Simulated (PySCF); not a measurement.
**One shape, several levels: C3H7NSi (SMILES C=NC1C[SiH2]1)**

Wanted: a comparison of 6 runs (HF/STO-3G, HF/3-21G, B3LYP/6-31G*, PBE/6-31+G*, PBE0/def2-SVP) of C3H7NSi. Input form: a Python script.

The calculation is run with PySCF 2.14.0.

2 further runs of the same task are left out: 2 set aside as unsound or not needed.

## 1. Starting point

C3H7NSi has 12 atoms, charge 0, and is taken as a singlet. SMILES: `C=NC1C[SiH2]1`. The coordinates come from a GFN2-xTB relaxation. This is one conformer, not always the lowest.

Bond lengths: C1–N2 1.260 Å, N2–C3 1.383 Å, C3–C4 1.533 Å, C3–Si5 1.923 Å, C4–Si5 1.871 Å, C1–H6 1.096 Å, C1–H7 1.079 Å, C3–H8 1.095 Å, C4–H9 1.081 Å, C4–H10 1.081 Å, Si5–H11 1.452 Å, Si5–H12 1.447 Å. Some angles: C1–N2–C3 121.6°, N2–C3–C4 115.9°, N2–C3–Si5 113.4°, C4–C3–Si5 64.4°, C3–C4–Si5 68.0°, C3–Si5–C4 47.6°, N2–C1–H6 124.0°, N2–C1–H7 118.6°, N2–C3–H8 117.0°, C4–C3–H8 116.6°.

## 2. Energy and gradient at HF/STO-3G (run 1)

Input file input.py:

```python
from pyscf import gto

mol = gto.Mole()
mol.atom = '''
C       -0.318390       1.735830       1.400690
N        0.080650       1.128870       0.371210
C       -0.365660      -0.143140       0.061360
C       -0.305120      -0.531810      -1.420270
Si       1.048700      -1.352880      -0.422680
H       -1.065170       1.337000       2.097230
H        0.098190       2.705780       1.622380
H       -1.218680      -0.523440       0.633580
H       -0.055930       0.286660      -2.080480
H       -1.151130      -1.101860      -1.778200
H        0.865670      -2.737230      -0.023020
H        2.386870      -0.803780      -0.461810
'''
mol.max_memory = 1860
mol.verbose = 4
mol.basis = 'sto-3g'
mol.spin = 0
mol.build()

mf = mol.RHF()
mf.conv_tol = 1e-10
mf.kernel()
if not mf.converged:
    mf = mf.newton().run(mf.mo_coeff, mf.mo_occ)

e_final = mf.e_tot
print('Final energy', e_final)
grad = mf.nuc_grad_method().kernel()
mf.analyze()
```

Launch:

```bash
OMP_NUM_THREADS=1 python input.py
```

Output:

```text
PySCF version 2.14.0

[... 81 lines left out ...]
Nuclear Repulsion Energy =             212.454416564572739
[... 9 lines left out ...]
MO #4   energy= -11.0206878535003  occ= 2
[... 7 lines left out ...]
MO #12  energy= -0.802989309557635 occ= 2
[... 7 lines left out ...]
MO #20  energy= -0.438109526189079 occ= 2
[... 7 lines left out ...]
MO #28  energy= 0.604475950500823  occ= 0
[... 7 lines left out ...]
MO #36  energy= 1.06126550908764   occ= 0
[... 51 lines left out ...]
Dipole moment(X, Y, Z, Debye):  0.32295, -1.94266,  0.36095
```

Wall time 2.5 s (1 thread of Intel Xeon at 2.70GHz, shared host); peak memory 0.12 GiB.

## 3. Energy and gradient at HF/3-21G (run 2)

Input file calc.py:

```python
import pyscf.grad
from pyscf import gto, scf

mol = gto.Mole()
mol.atom = '''
C     -0.601670     3.280243     2.646920
N      0.152406     2.133255     0.701485
C     -0.690997    -0.270495     0.115954
C     -0.576593    -1.004975    -2.683921
Si     1.981756    -2.556573    -0.798749
H     -2.012880     2.526564     3.963190
H      0.185552     5.113183     3.065854
H     -2.302971    -0.989158     1.197293
H     -0.105692     0.541709    -3.931537
H     -2.175320    -2.082214    -3.360311
H      1.635879    -5.172615    -0.043501
H      4.510531    -1.518924    -0.872694
'''
mol.max_memory = 1860
mol.unit = 'bohr'
mol.basis = '3-21g'
mol.verbose = 3
mol.build()

mf = scf.RHF(mol)
mf.conv_tol = 1e-10
mf.kernel()
if not mf.converged:
    mf = mf.newton().run(mf.mo_coeff, mf.mo_occ)

e_tot = mf.e_tot
print('E(%s) = %.9f' % ('HF', e_tot))
grad = mf.Gradients().kernel()
mf.analyze()
```

Launch:

```bash
OMP_NUM_THREADS=1 python calc.py
```

Output:

```text
converged SCF energy = -458.473328825045
[... 17 lines left out ...]
MO #8   energy= -4.20433739774538  occ= 2
[... 10 lines left out ...]
MO #19  energy= -0.508664537612684 occ= 2
[... 10 lines left out ...]
MO #30  energy= 0.315996751430912  occ= 0
[... 10 lines left out ...]
MO #41  energy= 0.953968430363071  occ= 0
[... 10 lines left out ...]
MO #52  energy= 1.33595730681342   occ= 0
[... 10 lines left out ...]
MO #63  energy= 2.91013518314796   occ= 0
[... 13 lines left out ...]
Dipole moment(X, Y, Z, Debye): -0.55257, -1.16642,  0.66629
```

Run time: 2.9 s. Hardware: 1 thread of Intel Xeon at 2.70GHz, shared host; peak memory 0.13 GiB.

Runs 3 to 5 aren't shown in full; the table further down has their settings and results.

## 4. Energy and gradient at PBE0/def2-SVP (run 6)

Input file start.xyz:

```xyz
12
C3H7NSi
C     -0.318390     1.735830     1.400690
N      0.080650     1.128870     0.371210
C     -0.365660    -0.143140     0.061360
C     -0.305120    -0.531810    -1.420270
Si     1.048700    -1.352880    -0.422680
H     -1.065170     1.337000     2.097230
H      0.098190     2.705780     1.622380
H     -1.218680    -0.523440     0.633580
H     -0.055930     0.286660    -2.080480
H     -1.151130    -1.101860    -1.778200
H      0.865670    -2.737230    -0.023020
H      2.386870    -0.803780    -0.461810
```

Input file run.py:

```python
from pyscf import gto, dft

molecule = gto.Mole()
molecule.atom = 'start.xyz'
molecule.max_memory = 1860
molecule.spin = 0
molecule.verbose = 3
molecule.basis = 'def2-svp'
molecule.build()

mf = dft.RKS(molecule, xc='pbe0')
mf.conv_tol = 1e-10
mf.grids.level = 5
mf.kernel()
if not mf.converged:
    mf = mf.newton().run(mf.mo_coeff, mf.mo_occ)

e_final = mf.e_tot
print('E(%s) = %.9f' % ('PBE0', e_final))
grad = mf.nuc_grad_method().kernel()
dip = mf.dip_moment()
pop, q = mf.mulliken_pop()
```

Launch:

```bash
OMP_NUM_THREADS=1 python run.py
```

Output:

```text
converged SCF energy = -462.149964589026
[... 9 lines left out ...]
Dipole moment(X, Y, Z, Debye): -0.45231, -0.95006,  0.48839
[... 122 lines left out ...]
charge of   11H =     -0.03404
```

Wall time 88 s (1 thread of Intel Xeon at 2.70GHz, shared host); peak memory 1.1 GiB.

## 5. Overview of the runs

```tsv
run	level	integration grid	Cartesian functions	energy (Eh)	dipole moment (D)	HOMO energy (eV)	LUMO energy (eV)	wall time
1	HF/STO-3G	–	no	-455.530768	2.00	-6.66	8.04	2.5 s
2	HF/3-21G	–	no	-458.473329	1.45	-8.62	3.56	2.9 s
3	B3LYP/6-31G* (spherical functions)	5	no	-462.693696	1.12	-6.04	-0.29	44 s
4	B3LYP/6-31G* (Cartesian functions)	5	yes	-462.698931	1.13	-6.04	-0.29	48 s
5	PBE/6-31+G* (spherical functions)	5	no	-462.304005	1.24	-5.42	-1.48	62 s
6	PBE0/def2-SVP	5	no	-462.149965	1.16	-6.42	-0.27	88 s
```

## 6. Outcome

```
                       quantity          value
            run 6: total energy  -462.14996 Eh
           run 6: dipole moment         1.16 D
             run 6: HOMO energy       -6.42 eV
             run 6: LUMO energy       -0.27 eV
           run 6: HOMO–LUMO gap        6.14 eV
run 6: largest force on an atom     1.389 eV/Å
```

**Reading.** The dipole moment (its size) runs from 1.12 D (B3LYP/6-31G*) to 2.00 D (HF/STO-3G). The two ends differ in method and basis. The HOMO–LUMO gap runs from 3.94 eV (PBE/6-31+G*) to 14.70 eV (HF/STO-3G). Totals of different functionals can't be ranked against each other. In run 1 the basis is minimal, so the values are rough. All runs together took 4.1 min, the longest 88 s.
